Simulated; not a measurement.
# C2H4OSi (SMILES OC#C[SiH3]): HF/3-21G

What is the vertical singlet–triplet gap of C2H4OSi at HF/3-21G? 

Program for the calculation: unnamed code.

73 further runs of the same task are left out: 73 set aside as unsound or not needed. Runs told in other sessions of the task aren't counted.

## Step 1: The structure to begin with

The species is C2H4OSi (8 atoms), meant as a singlet with charge 0. As SMILES, `OC#C[SiH3]`. The shape is that of a PBE0-D4/def2-TZVP optimisation.

Bond lengths: O1–C2 1.296 Å, C2–C3 1.208 Å, C3–Si4 1.808 Å, O1–H5 0.965 Å, Si4–H6 1.485 Å, Si4–H7 1.485 Å, Si4–H8 1.485 Å. Angles: O1–C2–C3 176.6°, C2–C3–Si4 179.5°, C2–O1–H5 110.6°, C3–Si4–H6 110.5°, C3–Si4–H7 109.4°, C3–Si4–H8 110.4°, H6–Si4–H7 108.9°, H6–Si4–H8 108.8°, H7–Si4–H8 108.9°.

## Step 2: The energy at HF/3-21G

Contents of input.yaml:

```yaml
crystal:
  periodic: [false, false, false]
  atoms:
    - symbol: O
      position_ang: [2.579200, 0.927900, 0.488100]
    - symbol: C
      position_ang: [1.380900, 0.489600, 0.263100]
    - symbol: C
      position_ang: [0.263000, 0.053700, 0.119800]
    - symbol: Si
      position_ang: [-1.409600, -0.594800, -0.108400]
    - symbol: H
      position_ang: [2.920800, 1.394400, -0.284700]
    - symbol: H
      position_ang: [-2.349500, 0.046300, 0.846200]
    - symbol: H
      position_ang: [-1.863400, -0.311200, -1.494000]
    - symbol: H
      position_ang: [-1.429300, -2.063000, 0.114200]
basis:
  gaussian:
    orbitals: 3-21G.json
hamiltonian:
  xc: hf
accuracy: high
output:
  orbitals: {seedname: orbitals}
```

The basis set 3-21G is read from a file made from the Basis Set Exchange's data (not shown).

The run is started by

```console
$ dft run input.yaml --threads 1 --pin off --max-ram 2610MiB --events-out events.jsonl --progress --plain --runs-dir runs
```

What it wrote:

```text
Warning: RAYON_NUM_THREADS=1 ignored (pool sized by the plan → 1); use --threads N
Functional definition: HF
  name "HF"
  exchange = exact_x
  correlation = 0
1046 factors; integrals over basis functions are off by at most 4.6e-9 eV
mean field evaluation 1: about -11954.1594 eV, gradient 2.7e1 eV
mean field evaluation 2: about -11954.5429 eV, gradient 2.7e1 eV
mean field evaluation 4: about -11956.5382 eV, gradient 3.9e0 eV
mean field evaluation 8: about -11956.5943 eV, gradient 6.0e-4 eV
mean field -11956.59426382 eV, -439.3967347246 hartree, gradient 2.1e-8 eV, S^2 0.000000; 0 other end points of the search recorded, 0 dependent functions left out
reference -11956.59426382 eV, -439.3967347246 hartree; 19, 19 occupied and 29, 29 virtual orbitals, 1046 factors
Total energy: -11956.59426382 eV, -439.3967347246 hartree
```

Wall time 0.46 s (1 thread of Arm Neoverse V1, shared host); peak memory 0.098 GiB.

## Step 3: The triplet

Contents of input.yaml:

```yaml
basis:
  gaussian:
    orbitals: 3-21G.json
crystal:
  periodic: [false, false, false]
  atoms:
    - {symbol: O, position_ang: [2.579200, 0.927900, 0.488100]}
    - {symbol: C, position_ang: [1.380900, 0.489600, 0.263100]}
    - {symbol: C, position_ang: [0.263000, 0.053700, 0.119800]}
    - {symbol: Si, position_ang: [-1.409600, -0.594800, -0.108400]}
    - {symbol: H, position_ang: [2.920800, 1.394400, -0.284700]}
    - {symbol: H, position_ang: [-2.349500, 0.046300, 0.846200]}
    - {symbol: H, position_ang: [-1.863400, -0.311200, -1.494000]}
    - {symbol: H, position_ang: [-1.429300, -2.063000, 0.114200]}
accuracy: high
output: {orbitals: {seedname: orbitals}}
hamiltonian:
  xc: hf
magnetization:
  spin_polarized: true
  initial_magnetization: 2
```

The basis set 3-21G is read from a file made from the Basis Set Exchange's data (not shown).

The run is started by

```console
$ dft run input.yaml --threads 1 --pin off --max-ram 2610MiB --events-out events.jsonl --progress --plain --runs-dir runs
```

What it wrote:

```text
Warning: RAYON_NUM_THREADS=1 ignored (pool sized by the plan → 1); use --threads N
[... 4 set-up lines as earlier in the session ...]
1045 factors; integrals over basis functions are off by at most 4.6e-9 eV
mean field evaluation 1: about -11948.1974 eV, gradient 1.6e1 eV
mean field evaluation 2: about -11948.6665 eV, gradient 1.6e1 eV
mean field evaluation 4: about -11950.9020 eV, gradient 2.8e0 eV
mean field evaluation 8: about -11951.0585 eV, gradient 4.0e-1 eV
mean field evaluation 16: about -11951.0633 eV, gradient 7.2e-3 eV
mean field evaluation 32: about -11951.4232 eV, gradient 6.6e-2 eV
mean field evaluation 64: about -11951.4246 eV, gradient 1.1e-1 eV
mean field evaluation 96: about -11951.3793 eV, gradient 2.7e-1 eV
mean field evaluation 128: about -11946.7250 eV, gradient 5.4e0 eV
mean field evaluation 160: about -11951.2442 eV, gradient 2.8e0 eV
mean field evaluation 192: about -11950.0517 eV, gradient 6.4e0 eV
mean field evaluation 224: about -11951.0633 eV, gradient 6.6e-5 eV
mean field evaluation 256: about -11951.4250 eV, gradient 1.9e-2 eV
mean field evaluation 288: about -11949.1990 eV, gradient 7.6e-1 eV
mean field -11951.42512910 eV, -439.2067725274 hartree, gradient 9.8e-8 eV, S^2 2.015809; 5 other end points of the search recorded, 0 dependent functions left out
reference -11951.42512910 eV, -439.2067725274 hartree; 20, 18 occupied and 28, 30 virtual orbitals, 1045 factors
Total energy: -11951.42512910 eV, -439.2067725274 hartree
```

Wall time 3.6 s (1 thread of Arm Neoverse V1, shared host); peak memory 0.14 GiB.

## Step 4: Outcome

At HF/3-21G:

```
                                        quantity          value
                           singlet: total energy  -439.39673 Eh
                            singlet: HOMO energy      -10.06 eV
                            singlet: LUMO energy        4.48 eV
                          singlet: HOMO–LUMO gap       14.53 eV
                           triplet: total energy  -439.20677 Eh
     triplet: HOMO energy (highest over α and β)       -5.26 eV
      triplet: LUMO energy (lowest over α and β)        0.59 eV
                                   triplet: ⟨S²⟩          2.016
vertical energy of the triplet above the singlet       5.169 eV
```

In words: At this shape the triplet lies 5.17 eV (119 kcal/mol) above the singlet.
